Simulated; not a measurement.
# FeCo: the cost of one run

Method: DFT PBE, scalar-relativistic, plane waves, PAW.

### Step 1. Starting point

It takes space group P-6m2 (No. 187, hexagonal). Conventional cell: a = 2.486 Å, b = 2.486 Å, c = 4.072 Å, α = 90.00°, β = 90.00°, γ = 120.00°. Around Fe (site symmetry -6m2) lie 6 Fe at 2.49 Å and 6 Co at 2.49 Å. Co (site symmetry -6m2) has 6 Co at 2.49 Å and 6 Fe at 2.49 Å as nearest neighbours.

Structure file:

```xyz
2
Lattice="2.4860 0.0000 0.0000 -1.2430 2.1530 0.0000 0.0000 0.0000 4.0716" Properties=species:S:1:pos:R:3 pbc="T T T"
Fe    1.2430    0.7177    2.0358
Co    0.0000    1.4353    0.0000
```

The start is an ordering of an alloy on its end members' structure types: elements ordered on the sites of the Sr type, Co/Fe on Sr (P-6m2, No. 187).

### Step 2. The guess as it stands, on a coarse mesh

File input.yaml:

```yaml
crystal:
  lattice:
    - [2.48602713, 0.0, 0.0]
    - [-1.24301356, 2.15296265, 0.0]
    - [0.0, 0.0, 4.07164655]
  atoms:
    - { symbol: Fe, position: [0.66666667, 0.33333333, 0.5], spin: 4.0 }
    - { symbol: Co, position: [0.33333333, 0.66666667, 0.0], spin: 3.0 }
basis:
  ecutwfc: 420
kpoints:
  mp_grid: { grid: [6, 6, 4] }
hamiltonian:
  xc: pbe
scf:
  occupations: { method: gaussian, width: 0.1 }
  lower_state_search: "off"
output:
  forces: true
  stress: true
  eigenvalues: true
  populations: true
magnetization:
  spin_polarized: true
```

Started as:

```
$ dft run input.yaml --threads 1 --pin off --max-ram 2560MiB --backend cpu --events-out ev --progress --plain --runs-dir out
```

What time and memory should one allow on 1 thread of Intel Xeon at 2.50GHz (Skylake/Cascade Lake), shared host?

About 9.1 s, with a peak of 0.32 GiB.
